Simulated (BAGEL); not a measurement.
# SiHBrO (SMILES O[Si]Br) at HF/aug-cc-pVDZ (density fitting with qzvpp-jkfit)

Aim: the vertical singlet–triplet gap of SiHBrO at HF/aug-cc-pVDZ (density fitting with qzvpp-jkfit), from 2 runs. 

Program for the calculation: BAGEL 1.2.2.

4 further runs of the same task are left out: 2 that didn't finish, 2 set aside as unsound or not needed.

**1. The structure to begin with**

SiHBrO has 4 atoms, charge 0, and is taken as a singlet. SMILES: `O[Si]Br`. The shape is that of a PBE0-D4/def2-TZVP optimisation.

Bond lengths: O1–Si2 1.636 Å, Si2–Br3 2.289 Å, O1–H4 0.963 Å. Angles: O1–Si2–Br3 101.2°, Si2–O1–H4 120.7°.

**2. A single-point energy at HF/aug-cc-pVDZ (density fitting with qzvpp-jkfit)**

Contents of hf.json:

```json
{ "bagel" : [

{
  "title" : "molecule",
  "basis" : "aug-cc-pvdz.json",
  "df_basis" : "qzvpp-jkfit",
  "angstrom" : true,
  "geometry" : [
    { "atom" : "O", "xyz" : [      -0.885200,       0.465100,      -0.454500 ] },
    { "atom" : "Si", "xyz" : [      -0.590500,      -0.799600,       0.539800 ] },
    { "atom" : "Br", "xyz" : [       1.692600,      -0.725200,       0.691600 ] },
    { "atom" : "H", "xyz" : [      -0.161400,       0.999400,      -0.797200 ] }
  ]
},

{
  "title" : "hf"
},

{
  "title" : "print",
  "file" : "orbitals.molden",
  "orbitals" : true
}

]}
```

The basis set aug-cc-pVDZ is read from a file made from the Basis Set Exchange's data (not shown).

Started as:

```bash
$ BAGEL_NUM_THREADS=1 BAGEL hf.json > hf.out
```

The program printed:

```text
* using 1 threads per process

  ===============================================================
  ===============================================================

  *** Geometry ***

  { "atom" : "O", "xyz" : [     -1.672786,      0.878912,     -0.858881 ] },
  { "atom" : "Si", "xyz" : [     -1.115883,     -1.511025,      1.020074 ] },
  { "atom" : "Br", "xyz" : [      3.198550,     -1.370429,      1.306935 ] },
  { "atom" : "H", "xyz" : [     -0.305002,      1.888592,     -1.506490 ] },

  Number of auxiliary basis functions:      489

  Since a DF basis is specified, we compute 2- and 3-index integrals:
    o Being stored without compression. Storage requirement is 0.035 GB

  Number of basis functions:       95
  Number of electrons      :       58

    * METHOD: MOLECULE                             0.27

  *** RHF ***

  === Nuclear Repulsion ===
   211.8400141371

      * DIIS with orbital gradients will be used.

  === RHF iteration (aug-cc-pvdz.json) ===
      0      -2936.60912215          0.01780673           0.11
      1      -2936.72677814          0.01563304           0.10
      2      -2936.84238499          0.00162558           0.10
      3      -2936.84474047          0.00058587           0.10
      4      -2936.84508553          0.00016654           0.10
      5      -2936.84512315          0.00004567           0.10
      6      -2936.84512633          0.00001155           0.09
      7      -2936.84512649          0.00000387           0.10
      8      -2936.84512651          0.00000142           0.10
      9      -2936.84512651          0.00000041           0.10
     10      -2936.84512651          0.00000017           0.10
     11      -2936.84512651          0.00000007           0.10
     12      -2936.84512651          0.00000002           0.10
     13      -2936.84512651          0.00000001           0.10
    * SCF iteration converged.

    * Permanent dipole moment:
           (    0.201282,    -0.275079,     0.228933) a.u.

    * METHOD: HF                                   1.69

    * METHOD: PRINT                                0.02

  ===============================================================
```

Wall time 2.1 s (1 thread of Arm Neoverse V1, shared host); peak memory 0.14 GiB.

**3. The triplet**

Contents of calc.json:

```json
{ "bagel" : [

{
  "title" : "molecule",
  "basis" : "aug-cc-pvdz.json",
  "df_basis" : "qzvpp-jkfit",
  "angstrom" : true,
  "geometry" : [
    { "atom" : "O", "xyz" : [      -0.885200,       0.465100,      -0.454500 ] },
    { "atom" : "Si", "xyz" : [      -0.590500,      -0.799600,       0.539800 ] },
    { "atom" : "Br", "xyz" : [       1.692600,      -0.725200,       0.691600 ] },
    { "atom" : "H", "xyz" : [      -0.161400,       0.999400,      -0.797200 ] }
  ]
},

{ "title" : "uhf", "nopen" : 2 },

{ "title" : "print", "file" : "orbitals.molden", "orbitals" : true }

]}
```

The basis set aug-cc-pVDZ is read from a file made from the Basis Set Exchange's data (not shown).

Started as:

```bash
$ BAGEL_NUM_THREADS=1 BAGEL calc.json > calc.out
```

The program printed:

```text
* using 1 threads per process

  ===============================================================
  ===============================================================

  *** Geometry ***

  { "atom" : "O", "xyz" : [     -1.672786,      0.878912,     -0.858881 ] },
  { "atom" : "Si", "xyz" : [     -1.115883,     -1.511025,      1.020074 ] },
  { "atom" : "Br", "xyz" : [      3.198550,     -1.370429,      1.306935 ] },
  { "atom" : "H", "xyz" : [     -0.305002,      1.888592,     -1.506490 ] },

  Number of auxiliary basis functions:      489

  Since a DF basis is specified, we compute 2- and 3-index integrals:
    o Being stored without compression. Storage requirement is 0.035 GB

  Number of basis functions:       95
  Number of electrons      :       58

    * METHOD: MOLECULE                             0.28

  *** Open-shell HF ***

  === Nuclear Repulsion ===
   211.8400141371

      * DIIS with orbital gradients will be used.

  === UHF iteration (aug-cc-pvdz.json) ===
      0      -2936.51429350          0.03321322           0.22
      1      -2936.65779836          0.02814972           0.22
      2      -2936.71926040          0.01720815           0.22
      3      -2936.76637714          0.00172723           0.21
      4      -2936.76776500          0.00068104           0.21
      5      -2936.76810987          0.00027273           0.20
      6      -2936.76820420          0.00010828           0.21
      7      -2936.76823421          0.00005036           0.21
      8      -2936.76824303          0.00002166           0.21
      9      -2936.76824539          0.00001074           0.21
     10      -2936.76824591          0.00000403           0.21
     11      -2936.76824595          0.00000182           0.21
     12      -2936.76824596          0.00000069           0.21
     13      -2936.76824596          0.00000025           0.21
     14      -2936.76824596          0.00000013           0.22
     15      -2936.76824596          0.00000007           0.21
     16      -2936.76824596          0.00000004           0.22
     17      -2936.76824596          0.00000002           0.21
     18      -2936.76824596          0.00000001           0.21
     19      -2936.76824596          0.00000000           0.22
    * SCF iteration converged.

    * S^2 (UHF) is 2.0063

    * Permanent dipole moment:
           (    0.278443,    -0.046462,     0.061093) a.u.

    * METHOD: UHF                                  4.53

    * METHOD: PRINT                                0.02

  ===============================================================
```

Run time: 5.1 s. Hardware: 1 thread of Arm Neoverse V1, shared host; peak memory 0.14 GiB.

**4. Results**

At HF/aug-cc-pVDZ (density fitting with qzvpp-jkfit):

```
                                        quantity           value
                           singlet: total energy  -2936.84513 Eh
                          singlet: dipole moment          1.04 D
                            singlet: HOMO energy        -9.98 eV
                            singlet: LUMO energy         0.60 eV
                          singlet: HOMO–LUMO gap        10.58 eV
                           triplet: total energy  -2936.76825 Eh
                          triplet: dipole moment          0.73 D
                                   triplet: ⟨S²⟩           2.006
vertical energy of the triplet above the singlet        2.092 eV
```

At this shape the triplet lies 2.09 eV (202 kJ/mol) above the singlet.
